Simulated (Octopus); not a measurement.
# AlNH2ClF (SMILES [NH2][Al]([F])[Cl]), step by step, part 3 of 4

Octopus 16.4.

## Step 4: Energy and gradient at PBEsol (scalar, in the pseudopotentials, pseudodojo_pbesol potentials, box margin 4 angstrom, extra states 0, grid spacing 0.132 angstrom, mix field default) (run 9)

Command:

```console
OMP_NUM_THREADS=1 octopus > gs.log
```

Output:

```text
Version                : 16.4
************************** Calculation Mode **************************
Input: [CalculationMode = gs]
Input: [SpinComponents = unpolarized]
******************************* Space ********************************
Octopus will run in 3 dimension(s).
Octopus will treat the system as periodic in 0 dimension(s).
Input: [AllElectronType = no]
Input: [PseudopotentialSet = pseudodojo_pbesol]
Reading Coordinates from Coordinates block
****************************** Species *******************************
  Species 'N'
    type             : pseudopotential
    file format      : UPF2
    valence charge   : 5.0
    atomic number    :   7
    form on file     : kleinman-bylander
    lmax             : 1
    llocal           : -1
    projectors per l : 2
    total projectors : 4
    application form : kleinman-bylander
    orbitals         :  4
    bound orbitals   :  4
  Species 'Al'
    type             : pseudopotential
    file format      : UPF2
    valence charge   : 3.0
    atomic number    :  13
    form on file     : kleinman-bylander
    lmax             : 2
    llocal           : -1
    projectors per l : 2
    total projectors : 6
    application form : kleinman-bylander
    orbitals         :  4
    bound orbitals   :  4
  Species 'F'
    type             : pseudopotential
    file format      : UPF2
    valence charge   : 7.0
    atomic number    :   9
    form on file     : kleinman-bylander
    lmax             : 2
    llocal           : -1
    projectors per l : 2
    total projectors : 6
    application form : kleinman-bylander
    orbitals         :  4
    bound orbitals   :  4
  Species 'Cl'
    type             : pseudopotential
    file format      : UPF2
    valence charge   : 7.0
    atomic number    :  17
    form on file     : kleinman-bylander
    lmax             : 2
    llocal           : -1
    projectors per l : 2
    total projectors : 6
    application form : kleinman-bylander
    orbitals         :  4
    bound orbitals   :  4
  Species 'H'
    type             : pseudopotential
    file format      : UPF2
    valence charge   : 1.0
    atomic number    :   1
    form on file     : kleinman-bylander
    lmax             : 1
    llocal           : -1
    projectors per l : 2
    total projectors : 4
    application form : kleinman-bylander
    orbitals         :  1
    bound orbitals   :  1
***************************** Symmetries *****************************
Symmetry elements :
Symmetry group    : C1
Input: [CurvMethod = curv_affine]
Input: [DerivativesStencil = stencil_star]
Input: [SmearingFunction = semiconducting]
Input: [SymmetrizeDensity = no]
******************************* States *******************************
Total electronic charge  =       24.000
Number of states         =       12
States block-size        =        4
************************** Parallelization ***************************
Info: Octopus will run in *serial*
******************************** Grid ********************************
Simulation Box:
  Type = minimum
  Radius  [A] =   4.000
Main mesh:
  Spacing [A] = ( 0.132, 0.132, 0.132)    volume/point [A^3] =      0.00230
  # inner mesh =     263653
  # total mesh =     341559
  Grid Cutoff [eV] =  2158.115969    Grid Cutoff [Ry] =   158.618612
Input: [StatesPack = yes]
Input: [StatesOrthogonalization = cholesky_serial]
Info: the XCFunctional has been selected to match the pseudopotentials
      used in the calculation.
**************************** Theory Level ****************************
Input: [TheoryLevel = kohn_sham]
Exchange-correlation:
  Exchange
    Perdew, Burke & Ernzerhof SOL (GGA)
  Correlation
    Perdew, Burke & Ernzerhof SOL (GGA)
****************************** Hartree *******************************
Input: [DressedOrbitals = no]
The chosen Poisson solver is 'interpolating scaling functions'
Input: [FilterPotentials = filter_TS]
Info: Pseudopotential for N
  Radii for localized parts:
    local part     =  1.2 A
    non-local part =  1.0 A
    orbitals       =  4.2 A
Info: Pseudopotential for Al
  Radii for localized parts:
    local part     =  1.3 A
    non-local part =  1.4 A
    orbitals       =  6.8 A
Info: Pseudopotential for F
  Radii for localized parts:
    local part     =  1.2 A
    non-local part =  1.3 A
    orbitals       =  3.5 A
Info: Pseudopotential for Cl
  Radii for localized parts:
    local part     =  1.2 A
    non-local part =  1.3 A
    orbitals       =  4.2 A
Info: Pseudopotential for H
  Radii for localized parts:
    local part     =  1.0 A
    non-local part =  0.8 A
    orbitals       =  4.6 A
Input: [RelativisticCorrection = non_relativistic]
Input: [DFTULevel = dft_u_none]
Input: [MagneticConstrain = 0]
****************** Approximate memory requirements *******************
Mesh
  global  :       2.6 MiB
  local   :      10.4 MiB
  total   :      13.0 MiB
States
  real    :      31.3 MiB (par_kpoints + par_states + par_domains)
  complex :      62.5 MiB (par_kpoints + par_states + par_domains)
Info: Generating external potential
      done.
Input: [InteractionTiming = timing_exact]
Info: Octopus initialization completed.
Info: Starting calculation mode.
Info: Allocating ground state wave-functions
      Block       1 contains       4 states:       1 -       4
      Block       2 contains       4 states:       5 -       8
      Block       3 contains       4 states:       9 -      12
Info: Ground-state allocation done.
**************************** Eigensolver *****************************
Input: [Eigensolver = cg]
Input: [Preconditioner = pre_filter]
Input: [PreconditionerFilterFactor = 0.5000]
Input: [SubspaceDiagonalization = standard]
Input: [MixField = potential] (what to mix during SCF cycles)
Input: [MixingScheme = broyden]
Info: Mixing uses    4 steps and restarts after   20 steps.
Input: [LCAOStart = lcao_states]
Input: [LCAOScaleFactor = 1.000]
Input: [LCAOMaximumOrbitalRadius = 10.58 A]
Info: Double-precision storage for     6 extra orbitals will be allocated.
Info: Unnormalized total charge =     23.994138
Info: Renormalized total charge =     24.000000
Info: Setting up Hamiltonian.
Info: Performing initial LCAO calculation with     18 orbitals.
Info: Getting Hamiltonian matrix elements.
Eigenvalues [eV]
 #st  Spin   Eigenvalue      Occupation
   1   --   -32.565976       2.000000
   2   --   -25.505902       2.000000
   3   --   -21.997737       2.000000
   4   --   -16.033575       2.000000
   5   --   -15.119422       2.000000
   6   --   -14.303942       2.000000
   7   --   -13.363696       2.000000
   8   --   -13.337727       2.000000
   9   --   -11.343096       2.000000
  10   --   -10.860008       2.000000
  11   --    -9.484011       2.000000
  12   --    -9.459883       2.000000
Info: Ground-state restart information will be written to 'restart/gs'.
Info: SCF using real wavefunctions.
Info: Starting SCF iteration.
*********************** SCF CYCLE ITER #    1 ************************
 etot  = -1.65730284E+03 abs_ev   =  6.95E+00 rel_ev   =  1.77E-02
 ediff =        6.09E+01 abs_dens =  4.34E+00 rel_dens =  1.81E-01
Converged eigenvectors: 0
#  State  Eigenvalue [eV]  Occupation    Error
      1      -32.639960    2.000000   ( 2.4E-02)
      2      -26.165377    2.000000   ( 1.2E-01)
      3      -22.088698    2.000000   ( 2.7E-02)
      4      -16.891821    2.000000   ( 1.2E-01)
      5      -15.624818    2.000000   ( 8.9E-02)
      6      -14.577757    2.000000   ( 5.9E-02)
      7      -13.494273    2.000000   ( 3.6E-02)
      8      -13.480673    2.000000   ( 3.7E-02)
      9      -11.513172    2.000000   ( 4.0E-02)
     10      -11.163347    2.000000   ( 4.8E-02)
     11       -9.619111    2.000000   ( 3.5E-02)
     12       -9.590724    2.000000   ( 3.4E-02)
                                                                     ^
*********************** SCF CYCLE ITER #    2 ************************
 etot  = -1.56014572E+03 abs_ev   =  4.94E+01 rel_ev   =  1.44E-01
 ediff =        3.57E+00 abs_dens =  1.50E+00 rel_dens =  6.25E-02
Converged eigenvectors: 0
#  State  Eigenvalue [eV]  Occupation    Error
      1      -30.062268    2.000000   ( 1.7E-02)
      2      -22.789432    2.000000   ( 2.5E-02)
      3      -21.381843    2.000000   ( 6.4E-03)
      4      -13.973081    2.000000   ( 2.7E-02)
      5      -13.079645    2.000000   ( 4.8E-02)
      6      -11.949929    2.000000   ( 2.8E-02)
      7      -11.186455    2.000000   ( 2.4E-02)
      8      -11.165025    2.000000   ( 2.3E-02)
      9      -10.373151    2.000000   ( 1.3E-02)
     10       -9.086060    2.000000   ( 1.7E-02)
     11       -8.932863    2.000000   ( 7.2E-03)
     12       -8.160735    2.000000   ( 3.8E-02)
                                                                     ^
[eigenvalue tables of the cycles between left out]
*********************** SCF CYCLE ITER #    3 ************************
 etot  = -1.48376510E+03 abs_ev   =  3.37E+01 rel_ev   =  1.09E-01
 ediff =        2.81E+00 abs_dens =  1.12E+00 rel_dens =  4.67E-02
*********************** SCF CYCLE ITER #    4 ************************
 etot  = -1.50032060E+03 abs_ev   =  6.41E+00 rel_ev   =  2.02E-02
 ediff =        6.08E-01 abs_dens =  3.09E-01 rel_dens =  1.29E-02
*********************** SCF CYCLE ITER #    5 ************************
 etot  = -1.49535476E+03 abs_ev   =  5.31E+00 rel_ev   =  1.70E-02
 ediff =        1.82E-01 abs_dens =  1.09E-01 rel_dens =  4.55E-03
*********************** SCF CYCLE ITER #    6 ************************
 etot  = -1.49305767E+03 abs_ev   =  6.58E-01 rel_ev   =  2.11E-03
 ediff =        8.44E-02 abs_dens =  5.67E-02 rel_dens =  2.36E-03
*********************** SCF CYCLE ITER #    7 ************************
 etot  = -1.49341940E+03 abs_ev   =  2.30E-01 rel_ev   =  7.40E-04
 ediff =        1.33E-02 abs_dens =  3.04E-02 rel_dens =  1.27E-03
*********************** SCF CYCLE ITER #    8 ************************
 etot  = -1.49345287E+03 abs_ev   =  1.15E-01 rel_ev   =  3.69E-04
 ediff =        1.23E-03 abs_dens =  1.77E-02 rel_dens =  7.38E-04
*********************** SCF CYCLE ITER #    9 ************************
 etot  = -1.49377486E+03 abs_ev   =  1.89E-01 rel_ev   =  6.07E-04
 ediff =        1.18E-02 abs_dens =  3.97E-03 rel_dens =  1.65E-04
*********************** SCF CYCLE ITER #   10 ************************
 etot  = -1.49372872E+03 abs_ev   =  8.58E-03 rel_ev   =  2.76E-05
 ediff =        1.70E-03 abs_dens =  2.93E-03 rel_dens =  1.22E-04
*********************** SCF CYCLE ITER #   11 ************************
 etot  = -1.49368675E+03 abs_ev   =  1.44E-02 rel_ev   =  4.64E-05
 ediff =        1.54E-03 abs_dens =  8.17E-04 rel_dens =  3.40E-05
*********************** SCF CYCLE ITER #   12 ************************
 etot  = -1.49371635E+03 abs_ev   =  1.69E-02 rel_ev   =  5.41E-05
 ediff =        1.09E-03 abs_dens =  3.37E-04 rel_dens =  1.40E-05
*********************** SCF CYCLE ITER #   13 ************************
 etot  = -1.49371605E+03 abs_ev   =  1.25E-03 rel_ev   =  4.02E-06
 ediff =        1.11E-05 abs_dens =  1.57E-04 rel_dens =  6.53E-06
*********************** SCF CYCLE ITER #   14 ************************
 etot  = -1.49371038E+03 abs_ev   =  2.88E-03 rel_ev   =  9.25E-06
 ediff =        2.08E-04 abs_dens =  9.14E-05 rel_dens =  3.81E-06
*********************** SCF CYCLE ITER #   15 ************************
 etot  = -1.49371252E+03 abs_ev   =  1.00E-03 rel_ev   =  3.22E-06
 ediff =        7.87E-05 abs_dens =  3.06E-05 rel_dens =  1.27E-06
*********************** SCF CYCLE ITER #   16 ************************
 etot  = -1.49371269E+03 abs_ev   =  6.83E-05 rel_ev   =  2.19E-07
 ediff =        6.27E-06 abs_dens =  1.01E-05 rel_dens =  4.21E-07
Converged eigenvectors: 0
#  State  Eigenvalue [eV]  Occupation    Error
      1      -28.495184    2.000000   ( 3.7E-07)
      2      -20.950132    2.000000   ( 5.5E-07)
      3      -20.344973    2.000000   ( 1.0E-06)
      4      -12.242131    2.000000   ( 6.7E-07)
      5      -11.609258    2.000000   ( 1.1E-06)
      6      -10.311591    2.000000   ( 5.2E-07)
      7       -9.873515    2.000000   ( 1.4E-07)
      8       -9.765753    2.000000   ( 5.5E-07)
      9       -9.173401    2.000000   ( 1.6E-06)
     10       -8.211507    2.000000   ( 2.5E-07)
     11       -8.012647    2.000000   ( 9.7E-07)
     12       -6.648625    2.000000   ( 3.3E-07)
                                                                     ^
*********************** SCF CYCLE ITER #   17 ************************
 etot  = -1.49371274E+03 abs_ev   =  2.78E-05 rel_ev   =  8.93E-08
 ediff =        1.80E-06 abs_dens =  3.74E-06 rel_dens =  1.56E-07
Converged eigenvectors: 0
#  State  Eigenvalue [eV]  Occupation    Error
      1      -28.495187    2.000000   ( 2.3E-07)
      2      -20.950129    2.000000   ( 1.6E-07)
      3      -20.344978    2.000000   ( 6.6E-07)
      4      -12.242129    2.000000   ( 4.9E-07)
      5      -11.609258    2.000000   ( 1.7E-07)
      6      -10.311591    2.000000   ( 1.4E-07)
      7       -9.873518    2.000000   ( 7.8E-08)
      8       -9.765755    2.000000   ( 4.2E-07)
      9       -9.173402    2.000000   ( 2.0E-07)
     10       -8.211511    2.000000   ( 9.0E-08)
     11       -8.012652    2.000000   ( 7.4E-07)
     12       -6.648622    2.000000   ( 1.1E-07)
                                                                     ^
Info: SCF converged in   17 iterations
** Warning:
**   Some of the states are not fully converged!
Info: Number of matrix-vector products:       3633
Octopus emitted 1 warning.
```

It took 39 s on 1 thread of Intel Xeon 6975P-C (Granite Rapids), shared host; peak memory 0.25 GiB.

(Part 3 of 4 ends here.)
